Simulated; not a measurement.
# GaPt3: a trial structure relaxed, part 3 of 3

Aim: relax GaPt3 from this start, Ni3Sn (D0_19) type (P6_3/mmc, No. 194), and see where it ends.

DFT PBE, scalar-relativistic, plane waves, PAW. Earlier steps stand in the parts before.

### Step 4. Variant: occupations.method cold, occupations.width 0.2, accuracy low

input.yaml

```yaml
crystal:
  lattice:
    - [5.5839995509, 0.0, 0.0]
    - [-2.7919997755, 4.8358854658, 0.0]
    - [0.0, 0.0, 4.4820212078]
  atoms:
    - { symbol: Ga, position: [0.3333333333, 0.6666666667, 0.25] }
    - { symbol: Ga, position: [0.6666666667, 0.3333333333, 0.75] }
    - { symbol: Pt, position: [0.833, 0.666, 0.25] }
    - { symbol: Pt, position: [0.167, 0.833, 0.75] }
    - { symbol: Pt, position: [0.334, 0.167, 0.25] }
    - { symbol: Pt, position: [0.167, 0.334, 0.75] }
    - { symbol: Pt, position: [0.833, 0.167, 0.25] }
    - { symbol: Pt, position: [0.666, 0.833, 0.75] }
basis:
  ecutwfc: 420
kpoints:
  mp_grid: { grid: [12, 12, 8] }
hamiltonian:
  xc: pbe
scf:
  occupations: { method: cold, width: 0.2 }
output:
  forces: true
  eigenvalues: true
  stress: true
relax:
  adjacent_minimum: "off"
  f_tol: 0.01
  max_steps: 80
  cell: { stress_tol: 0.05 }
accuracy: low
```

The run is started by

```bash
$ dft run input.yaml --threads 1 --pin off --max-ram 2560MiB --backend cpu --events-out ev --progress --plain --runs-dir out
```

The log of the run, cut to the lines that bear on the results:

```text
Warning: RAYON_NUM_THREADS=1 ignored (pool sized by the plan → 1); use --threads N
[...]
Pseudopotentials: kind: paw
Pseudopotential: Ga, paw, valence charge 13, recommended cutoff 420 eV (normal), Ga.paw
Pseudopotential: Pt, paw, valence charge 18, recommended cutoff 420 eV (normal), Pt.paw
Functional definition: PBE
[...]
Crystal: 8 atoms, lattice volume = 121.031 Å³
[...]
    - { symbol: Ga, position: [0.6666666666666666, 0.33333333333333337, 0.75] }
    - { symbol: Pt, position: [0.8329553936891321, 0.6659107873782646, 0.25] }
    - { symbol: Pt, position: [0.16704460631086768, 0.8329553936891323, 0.75] }
    - { symbol: Pt, position: [0.3340892126217355, 0.1670446063108678, 0.25] }
    - { symbol: Pt, position: [0.16704460631086776, 0.3340892126217355, 0.75] }
    - { symbol: Pt, position: [0.8329553936891321, 0.1670446063108678, 0.25] }
    - { symbol: Pt, position: [0.6659107873782645, 0.8329553936891324, 0.75] }
```

Wall time 2.3 min (1 thread of Intel Xeon 6975P-C (Granite Rapids), shared host); peak memory 0.9 GiB.

| run | ending | energy change | pressure (GPa) | gap (eV) | force (eV/Å) | cycles | time |
| --- | --- | --- | --- | --- | --- | --- | --- |
| step 3 | converged | 0 | 0.0 | 0.00 | 0.00 | - | 2.1 min |
| variant | converged | +0.1 meV/atom (σ→0) | 0.0 | 0.00 | 0.01 | 33 | 2.3 min |

Changing the smearing hardly moves the energy: +0.1 meV/atom.

### Step 5. Results

This closing draws on all 3 parts. Changes of volume or cell count from the first structure of part 1.

Formation energies count from the elements, computed with the same settings in runs not shown here.

| quantity | value |
| --- | --- |
| cell | a = 5.621 Å, b = 5.621 Å, c = 4.502 Å, α = 90.00°, β = 90.00°, γ = 120.00° |
| space group | P6_3/mmc (No. 194) |
| volume | 15.40 Å³/atom |
| gap on the mesh | none (metal) |
| formation energy from the elements | -0.349 eV/atom |

**Reading.** The space group stayed P6_3/mmc, and from the first guess the volume went from 15.13 to 15.40 Å³/atom. With -0.35 eV/atom it lies under the elements, which doesn't yet make it stable against other compounds of them. The runs treat Pt without spin-orbit coupling.
